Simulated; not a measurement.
# AcS (antiNiAs): response to moved atoms and strain

How does AcS (antiNiAs) push back when it is distorted? Each run changes the relaxed cell in one way. This structure was made by substitution into a known type, so it needn't be the compound's stable form.

Method: DFT LDA, scalar-relativistic, plane waves, PAW.

1 further run of the same task is left out (it didn't finish).

## (1) The structure to begin with

The structure is hexagonal, space group P6_3/mmc (No. 194). Conventional cell: a = 4.172 Å, b = 4.172 Å, c = 7.172 Å, α = 90.00°, β = 90.00°, γ = 120.00°. Ac (site symmetry -6m2) is surrounded by 6 S at 3.00 Å. S (site symmetry -3m) is surrounded by 6 Ac at 3.00 Å.

Structure file:

```cif
data_structure
_symmetry_space_group_name_H-M 'P 1'
_symmetry_Int_Tables_number 1
_cell_length_a 4.1722
_cell_length_b 4.1722
_cell_length_c 7.1724
_cell_angle_alpha 90.000
_cell_angle_beta 90.000
_cell_angle_gamma 120.000
_cell_volume 108.13
loop_
_atom_site_label
_atom_site_type_symbol
_atom_site_fract_x
_atom_site_fract_y
_atom_site_fract_z
_atom_site_occupancy
Ac1 Ac 0.33333 0.66667 0.25000 1
Ac2 Ac 0.66667 0.33333 0.75000 1
S1 S 0.00000 0.00000 0.00000 1
S2 S 0.00000 0.00000 0.50000 1
```

An earlier run at LDA left this cell at 27.031 Å³/atom and -0.06 GPa (8×8×4 mesh).

The changes: atom 4 (S) moved 0.08 Å along y; strain e1 = -0.02, atoms carried along.

## (2) Atom 4 (S) moved 0.08 Å along y

File input.yaml:

```yaml
crystal:
  lattice:
    - [4.1722155375, 0.0, 0.0]
    - [-2.0861077688, 3.6132446456, 0.0]
    - [0.0, 0.0, 7.1724130711]
  atoms:
    - { symbol: Ac, position: [0.3333333333, 0.6666666667, 0.25] }
    - { symbol: Ac, position: [0.6666666667, 0.3333333333, 0.75] }
    - { symbol: S, position: [0.0, 0.0, 0.0] }
    - { symbol: S, position: [0.0110703824, 0.0221407648, 0.5] }
basis:
  ecutwfc: 600
  ecutrho_ratio: 5
kpoints:
  mp_grid: { grid: [8, 8, 4] }
hamiltonian:
  xc: lda
scf:
  occupations: { method: gaussian, width: 0.05 }
output:
  forces: true
  stress: true
  eigenvalues: true
```

Standard output:

```text
Warning: RAYON_NUM_THREADS=4 ignored (pool sized by the plan → 4); use --threads N
Engine: dft, aarch64-unknown-linux-gnu
Pseudopotentials: kind: paw
Pseudopotential: Ac, paw, valence charge 21, recommended cutoff 590 eV (normal), Ac.paw
Pseudopotential: S, paw, valence charge 6, recommended cutoff 420 eV (normal), S.paw
Functional definition: SPW92
  exchange = slater_x
  correlation = pw_c
Crystal: 4 atoms, lattice volume = 108.126 Å³
Basis set: ecut = 600 eV, 3623 PW (Γ)
Bands: 33, of which v1, the nominal top of the filled ones, is band 27 counted from 1 (26 counted from 0)
Symmetry: 2 space group operations
Space group: Cm (ITA 8), of the structure as read, at distance tolerance 4.8e-5 Å
k-points: 78 of 256 (time reversal used)
Non-local potential: Ac, projectors of the file, l = 0: 3, l = 1: 3, l = 2: 3, l = 3: 3
Non-local potential: S, projectors of the file, l = 0: 2, l = 1: 2, l = 2: 2
PAW form: soft (Blöchl's): semilocal exchange-correlation on the pseudo side does not see the compensation charge
PAW frozen core: Ac, regenerated for the run's functional, and the local potential with it (the file was generated under x = pbe(κ = 0.804, μ = 0.2195149727645171), c = pbe(β = 0.06672455060314922))
PAW frozen core: S, regenerated for the run's functional, and the local potential with it (the file was generated under x = pbe(κ = 0.804, μ = 0.2195149727645171), c = pbe(β = 0.06672455060314922))
PAW one-centre angular grid: Ac, 590 points (default); XC on 64 Gauss nodes
PAW one-centre angular grid: S, 110 points (default); XC on 64 Gauss nodes
Initial density: superposition of atomic densities (chi_scale 0.1, normalization cell, long waves kept (reshape's long-wave potential 0.00 eV rms))
Initial wavefunctions: pseudopotential atomic-orbital guess
Functional: x = slater, c = lda
SCF iter   1: F=—  HF=-33100.252561 eV  |F-HF|=—  |Δ(HF+E_count)|=         —  Δρ=2.69e-2  dr2=1.36e0  ethr=3.10e-3  ⟨swp⟩=12.6  Hψ=15098  notcnv=0  defer=8
preconditioner: auto → Kerker (q_TF=auto, 2.430 Å⁻¹)  [metal: Δε(μ)=0.020 eV  Ē_g=11.732 eV  σ=0.050 eV  W_gap=0.22  n_scr=22 (ndim 8)  ℏωp=19.6 eV  f_vac=0.000  D(μ)=3.48/eV (n_scr^D=22)]
SCF iter   2: F=—  HF=-33099.914517 eV  |F-HF|=—  |Δ(HF+E_count)|=   3.38e-1  Δρ=1.46e-2  dr2=4.17e-1  ethr=2.51e-3  ⟨swp⟩=3.9  Hψ=4448  notcnv=0  defer=114
SCF iter   3: F=—  HF=-33099.751188 eV  |F-HF|=—  |Δ(HF+E_count)|=   1.63e-1  Δρ=3.33e-3  dr2=1.95e-2  ethr=7.72e-4  ⟨swp⟩=4.3  Hψ=4635  notcnv=0  defer=114
SCF iter   4: F=—  HF=-33099.744367 eV  |F-HF|=—  |Δ(HF+E_count)|=   6.82e-3  Δρ=8.37e-4  dr2=1.01e-3  ethr=3.62e-5  ⟨swp⟩=2.7  Hψ=4641  notcnv=0  defer=118
SCF iter   5: F=—  HF=-33099.744156 eV  |F-HF|=—  |Δ(HF+E_count)|=   2.12e-4  Δρ=2.32e-4  dr2=4.87e-5  ethr=1.87e-6  ⟨swp⟩=2.0  Hψ=3676  notcnv=0  defer=118
SCF iter   6: F=—  HF=-33099.744073 eV  |F-HF|=—  |Δ(HF+E_count)|=   8.23e-5  Δρ=6.07e-5  dr2=6.02e-6  ethr=9.02e-8  ⟨swp⟩=2.8  Hψ=4571  notcnv=0  defer=118
SCF iter   7: F=—  HF=-33099.744073 eV  |F-HF|=—  |Δ(HF+E_count)|=   7.36e-7  Δρ=1.27e-5  dr2=1.79e-7  ethr=1.11e-8  ⟨swp⟩=2.1  Hψ=3067  notcnv=0  defer=118
SCF iter   8: F=-33099.744073 eV  HF=-33099.744073 eV  |F-HF|=4.00e-10  |Δ(HF+E_count)|=   1.71e-8  Δρ=2.18e-6  dr2=4.24e-9  ethr=1.85e-10  ⟨swp⟩=15.5  Hψ=16245  notcnv=0
SCF 1 converged in 8 iterations: F = -33099.744073 eV  dr2 = 4.24e-9
SCF converged after 8 iterations
Free energy (F): -33099.744073 eV
Harris-Foulkes:  -33099.744073 eV  (|F-HF|=4.00e-10)
Internal energy: -33099.740188 eV  (E = F + TS)
E sigma→0 (E₀):  -33099.742130 eV
Entropy (-TS):   -0.003885 eV (-0.971 meV/atom)
Fermi energy:    13.601363 eV
--- Per-component energies (eV) ---
  E_band       = -1188.111372
  E_kinetic    = 1016.536571
  E_local      = -6772.105021  (includes V_loc(G=0)·N_el)
  E_nonlocal   = 1335.548591
  E_hartree    = 2377.263336
  E_xc         = -1423.873999
  E_vxc        = -632.164506  (∫ρ·V_xc dr)
  E_paw        = -23732.561607  (= ΣΔE_a)
  E_vpaw       = -890.455714  (= ΣTr[D̂ρ^β])
  E_aug_tail   = 0.001320  (compensation charges beyond the density's cutoff)
  E_ewald      = -5901.574967
  E_core_change = 1.025589  (= ΣΔE_core)
  E_smearing   = -0.003885  (= −TS)
  E_closure    = -0.000000  (closes the sum)
  Σ components = -33099.744073   (vs F -33099.744073, Δ=0.00e0)
--- Forces (eV/Å), atoms counted from 1 ---
  atom   1  Ac    -0.00000000     0.20853799    -0.02885731
  atom   2  Ac    -0.00000000     0.18293285     0.02610477
  atom   3  S     -0.00000000     0.04326272    -0.00010447
  atom   4  S      0.00000000    -0.43473783     0.00285751
  max |Σ_I F_I| component: 4.27e-6 eV/Å
--- Stress (GPa, compression-positive) ---
        0.008399      -0.000000       0.000000
       -0.000000       0.029842      -0.082925
        0.000000      -0.082925       0.012085
  P = ⅓ Tr σ = 0.0168 GPa (0.168 kbar)
--- Band table (eV; the first three rows and the last of 78) ---
  k-point 0: bands = ["-60.9021", "-60.9020", "-60.8993", "-60.8989", "-60.8937", "-60.8934", "-60.8867", "-60.8865", "-60.8854", "-60.8853", "-21.9704", "-21.9286", "-3.2090", "-1.5219", "-1.4309", "-1.4306", "-1.3795", "-1.3753", "-0.4449", "1.8743", "7.3747", "9.5061", "9.5088", "9.6246", "9.6256", "10.9264", "13.0938", "13.5045", "14.2736", "14.2825", "14.4467", "14.8511", "14.8630"]
  k-point 1: bands = ["-60.9021", "-60.9020", "-60.8993", "-60.8989", "-60.8937", "-60.8934", "-60.8867", "-60.8865", "-60.8854", "-60.8853", "-21.9643", "-21.9347", "-3.0560", "-1.9911", "-1.4247", "-1.4239", "-1.3834", "-1.3820", "0.0872", "1.5901", "7.7764", "9.4890", "9.4912", "9.5980", "9.5981", "10.0969", "13.4660", "14.2105", "14.5149", "14.6028", "14.6514", "15.1827", "15.1925"]
  k-point 2: bands = ["-60.9021", "-60.9020", "-60.8993", "-60.8989", "-60.8937", "-60.8934", "-60.8867", "-60.8865", "-60.8854", "-60.8853", "-21.9496", "-21.9495", "-2.6252", "-2.6176", "-1.4148", "-1.4135", "-1.3930", "-1.3921", "0.9027", "0.9078", "8.7947", "8.7955", "9.4728", "9.4779", "9.5718", "9.5762", "14.4294", "14.4386", "14.8754", "14.8937", "15.4001", "15.4186", "15.4893"]
  k-point 77: bands = ["-60.9021", "-60.9020", "-60.8993", "-60.8989", "-60.8936", "-60.8933", "-60.8867", "-60.8864", "-60.8854", "-60.8852", "-21.9089", "-21.9086", "-2.7273", "-2.6623", "-1.9784", "-1.9430", "-1.6259", "-1.6230", "0.8909", "0.9501", "8.3256", "8.3777", "9.3494", "9.4288", "10.1591", "10.2050", "13.6730", "13.6787", "15.5150", "15.5583", "16.9289", "17.0602", "17.3191"]
```

It took 19 s on 4 threads of an Arm CPU, shared host; peak memory 0.78 GiB.

Result: volume 27.031 Å³/atom, pressure 0.02 GPa, no gap.

Forces on the atoms, as numbers:

```csv
atom,x (eV/Å),y (eV/Å),z (eV/Å)
Ac1,0.000,0.209,-0.029
Ac2,0.000,0.183,0.026
S3,0.000,0.043,0.000
S4,0.000,-0.435,0.003
```

## (3) Strain e1 = -0.02, atoms carried along

input.yaml: that of step 2 with these lines changed.

```diff
@@ -2,4 +2,4 @@
   lattice:
-    - [4.1722155375, 0.0, 0.0]
-    - [-2.0861077688, 3.6132446456, 0.0]
+    - [4.0887712268, 0.0, 0.0]
+    - [-2.0443856134, 3.6132446456, 0.0]
     - [0.0, 0.0, 7.1724130711]
@@ -9,3 +9,3 @@
     - { symbol: S, position: [0.0, 0.0, 0.0] }
-    - { symbol: S, position: [0.0110703824, 0.0221407648, 0.5] }
+    - { symbol: S, position: [0.0, 0.0, 0.5] }
 basis:
```

Standard output:

```text
Warning: RAYON_NUM_THREADS=4 ignored (pool sized by the plan → 4); use --threads N
[... 7 set-up lines as earlier in the session ...]
Crystal: 4 atoms, lattice volume = 105.963 Å³
Basis set: ecut = 600 eV, 3523 PW (Γ)
Bands: 33, of which v1, the nominal top of the filled ones, is band 27 counted from 1 (26 counted from 0)
Symmetry: 8 space group operations
Space group: Cmcm (ITA 63), of the structure as read, at distance tolerance 4.7e-5 Å
k-points: 63 of 256
[... 10 set-up lines as earlier in the session ...]
SCF iter   1: F=—  HF=-33100.254669 eV  |F-HF|=—  |Δ(HF+E_count)|=         —  Δρ=2.70e-2  dr2=1.35e0  ethr=3.10e-3  ⟨swp⟩=12.3  Hψ=12026  notcnv=0  defer=2
preconditioner: auto → Kerker (q_TF=auto, 2.438 Å⁻¹)  [metal: Δε(μ)=0.029 eV  Ē_g=11.776 eV  σ=0.050 eV  W_gap=0.31  n_scr=22 (ndim 8)  ℏωp=19.8 eV  f_vac=0.000  D(μ)=3.10/eV (n_scr^D=22)]
SCF iter   2: F=—  HF=-33099.917313 eV  |F-HF|=—  |Δ(HF+E_count)|=   3.37e-1  Δρ=1.48e-2  dr2=4.24e-1  ethr=2.50e-3  ⟨swp⟩=3.8  Hψ=3492  notcnv=0  defer=91
SCF iter   3: F=—  HF=-33099.751435 eV  |F-HF|=—  |Δ(HF+E_count)|=   1.66e-1  Δρ=3.33e-3  dr2=1.93e-2  ethr=7.85e-4  ⟨swp⟩=4.3  Hψ=3768  notcnv=0  defer=91
SCF iter   4: F=—  HF=-33099.744884 eV  |F-HF|=—  |Δ(HF+E_count)|=   6.55e-3  Δρ=7.52e-4  dr2=8.99e-4  ethr=3.58e-5  ⟨swp⟩=2.4  Hψ=3653  notcnv=0  defer=93
SCF iter   5: F=—  HF=-33099.744703 eV  |F-HF|=—  |Δ(HF+E_count)|=   1.81e-4  Δρ=1.74e-4  dr2=3.65e-5  ethr=1.67e-6  ⟨swp⟩=2.0  Hψ=2895  notcnv=0  defer=93
SCF iter   6: F=—  HF=-33099.744619 eV  |F-HF|=—  |Δ(HF+E_count)|=   8.39e-5  Δρ=5.50e-5  dr2=3.36e-6  ethr=6.77e-8  ⟨swp⟩=2.4  Hψ=3437  notcnv=0  defer=93
SCF iter   7: F=—  HF=-33099.744618 eV  |F-HF|=—  |Δ(HF+E_count)|=   6.38e-7  Δρ=1.07e-5  dr2=1.46e-7  ethr=6.22e-9  ⟨swp⟩=2.8  Hψ=3284  notcnv=0  defer=93
SCF iter   8: F=-33099.744618 eV  HF=-33099.744618 eV  |F-HF|=1.27e-9  |Δ(HF+E_count)|=   1.67e-8  Δρ=1.88e-6  dr2=4.81e-9  ethr=1.85e-10  ⟨swp⟩=15.4  Hψ=12898  notcnv=0
SCF 1 converged in 8 iterations: F = -33099.744618 eV  dr2 = 4.81e-9
SCF converged after 8 iterations
Free energy (F): -33099.744618 eV
Harris-Foulkes:  -33099.744618 eV  (|F-HF|=1.27e-9)
Internal energy: -33099.741051 eV  (E = F + TS)
E sigma→0 (E₀):  -33099.742835 eV
Entropy (-TS):   -0.003566 eV (-0.892 meV/atom)
Fermi energy:    13.903285 eV
--- Per-component energies (eV) ---
  E_band       = -1169.463637
  E_kinetic    = 1018.418800
  E_local      = -6711.985348  (includes V_loc(G=0)·N_el)
  E_nonlocal   = 1335.867742
  E_hartree    = 2355.990322
  E_xc         = -1424.672839
  E_vxc        = -633.197408  (∫ρ·V_xc dr)
  E_paw        = -23732.652757  (= ΣΔE_a)
  E_vpaw       = -890.549924  (= ΣTr[D̂ρ^β])
  E_aug_tail   = 0.001318  (compensation charges beyond the density's cutoff)
  E_ewald      = -5941.733878
  E_core_change = 1.025589  (= ΣΔE_core)
  E_smearing   = -0.003566  (= −TS)
  E_closure    = -0.000000  (closes the sum)
  Σ components = -33099.744618   (vs F -33099.744618, Δ=0.00e0)
--- Forces (eV/Å), atoms counted from 1 ---
  atom   1  Ac     0.00000000    -0.08611293     0.00000000
  atom   2  Ac     0.00000000     0.08611293     0.00000000
  atom   3  S      0.00000000    -0.00000000    -0.00000000
  atom   4  S     -0.00000000    -0.00000000     0.00000000
  max |Σ_I F_I| component: 1.18e-30 eV/Å
--- Stress (GPa, compression-positive) ---
        2.596163       0.000000       0.000000
        0.000000       0.857143       0.000000
        0.000000       0.000000       1.326002
  P = ⅓ Tr σ = 1.5931 GPa (15.931 kbar)
--- Band table (eV; the first three rows and the last of 63) ---
  k-point 0: bands = ["-60.5059", "-60.5058", "-60.5041", "-60.5040", "-60.4980", "-60.4979", "-60.4923", "-60.4923", "-60.4918", "-60.4918", "-21.6004", "-21.5559", "-2.9607", "-1.1681", "-1.0631", "-1.0324", "-1.0089", "-0.9843", "-0.1874", "2.2707", "7.6211", "9.7609", "9.8648", "9.8921", "9.9415", "11.2038", "13.4254", "13.7651", "14.4728", "14.7165", "14.7526", "15.1512", "15.2679"]
  k-point 1: bands = ["-60.5059", "-60.5059", "-60.5041", "-60.5040", "-60.4980", "-60.4979", "-60.4923", "-60.4923", "-60.4918", "-60.4918", "-21.5939", "-21.5624", "-2.8019", "-1.6857", "-1.0529", "-1.0253", "-1.0163", "-0.9913", "0.3955", "1.9720", "8.0306", "9.7579", "9.8490", "9.8552", "9.9088", "10.3652", "13.8178", "14.4797", "14.8029", "14.8580", "15.0350", "15.4778", "15.5986"]
  k-point 2: bands = ["-60.5059", "-60.5059", "-60.5041", "-60.5041", "-60.4979", "-60.4979", "-60.4923", "-60.4923", "-60.4918", "-60.4918", "-21.5782", "-21.5782", "-2.3493", "-2.3493", "-1.0344", "-1.0344", "-1.0082", "-1.0082", "1.2557", "1.2557", "9.0620", "9.0620", "9.7810", "9.7810", "9.8614", "9.8614", "14.7908", "14.7908", "15.1818", "15.1818", "15.6654", "15.6654", "15.8735"]
  k-point 62: bands = ["-60.5059", "-60.5059", "-60.5041", "-60.5041", "-60.4979", "-60.4979", "-60.4923", "-60.4923", "-60.4916", "-60.4916", "-21.5296", "-21.5296", "-2.4331", "-2.4331", "-1.6129", "-1.6129", "-1.2742", "-1.2742", "1.2333", "1.2333", "8.6058", "8.6058", "9.6492", "9.6492", "10.4887", "10.4887", "13.9513", "13.9513", "15.8667", "15.8667", "17.3687", "17.3687", "17.6863"]
```

Wall time 11 s (4 threads of an Arm CPU, shared host); peak memory 0.78 GiB.

Read off: volume 26.491 Å³/atom, pressure 1.59 GPa, a metal on this mesh.

Forces on the atoms, as numbers:

| atom | x (eV/Å) | y (eV/Å) | z (eV/Å) |
| --- | --- | --- | --- |
| Ac1 | 0.000 | -0.086 | 0.000 |
| Ac2 | 0.000 | 0.086 | 0.000 |

## (4) The distortions side by side

| change | change of free energy (meV/atom) | largest force (eV/Å) | largest change of stress (GPa) |
| --- | --- | --- | --- |
| atom 4 (S) moved 0.08 Å along y | 4.34 | 0.435 | 0.11 |
| strain e1 = -0.02, atoms carried along | 4.21 | 0.086 | 2.65 |

Moving atom 4 by 0.08 Å meets a restoring force of 0.435 eV/Å along the move, a force constant of about 5.4 eV/Å². The strain e1 = -0.02 changes that stress component by +2.65 GPa (compression positive), a ratio of 132 GPa; that is a secant over a finite strain with the atoms carried along, not the elastic constant. No change lowers the energy by more than 0.5 meV/atom; other distortions weren't tried. Spin–orbit coupling is left out, though the cell holds Ac; in elements this heavy it can shift levels and gaps by tenths of an eV.
